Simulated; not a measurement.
# ZnPt: the cost of one run

Computed with an electronic-structure code (DFT PBEsol, scalar-relativistic, plane waves, PAW, unless a step's input says otherwise).

2 further runs of the same task are left out: 2 set aside as unsound or not needed. Runs told in other sessions of the task aren't counted.

## (1) The structure to begin with

Symmetry: P4/mmm, No. 123, tetragonal system. The conventional cell has a = 2.833 Å, b = 2.833 Å, c = 3.480 Å, α = 90.00°, β = 90.00°, γ = 90.00°. Around Zn (site symmetry 4/mmm) lie 8 Pt at 2.65 Å and 4 Zn at 2.83 Å. Pt (site symmetry 4/mmm) is surrounded by 8 Zn at 2.65 Å and 4 Pt at 2.83 Å.

As a file:

```
CELL_PARAMETERS angstrom
2.83254 0.00000 0.00000
0.00000 2.83254 0.00000
0.00000 0.00000 3.48024
ATOMIC_POSITIONS crystal
Zn 0.50000 0.50000 0.50000
Pt 0.00000 0.00000 0.00000
```

This cell was relaxed beforehand with the same method: volume 13.96 Å³/atom, gap on the mesh none (metal).

## (2) The cell under 2 GPa

At a set pressure the run lowers the enthalpy E + PV, so the energy alone may rise along the way.

File input.yaml:

```yaml
crystal:
  lattice:
    - [2.8325398806, 0.0, 0.0]
    - [0.0, 2.8325398806, 0.0]
    - [0.0, 0.0, 3.4802373571]
  atoms:
    - { symbol: Zn, position: [0.5, 0.5, 0.5] }
    - { symbol: Pt, position: [0.0, 0.0, 0.0] }
basis:
  ecutwfc: 420
kpoints:
  mp_grid: { grid: [14, 14, 12] }
hamiltonian:
  xc: pbesol
scf:
  occupations: { method: fermi_dirac, width: 0.15 }
output:
  forces: true
  stress: true
  eigenvalues: true
relax:
  adjacent_minimum: "off"
  f_tol: 0.001
  max_steps: 60
  cell: { stress_tol: 0.02, p_target: 2.0 }
```

Launch:

```sh
> dft run input.yaml --threads 1 --pin off --max-ram 3072MiB --backend cpu --events-out ev --progress --plain --runs-dir out
```

What time and memory should one allow on 1 thread of Arm Neoverse V2, shared host?

About 35 s, with a peak of 0.4 GiB.
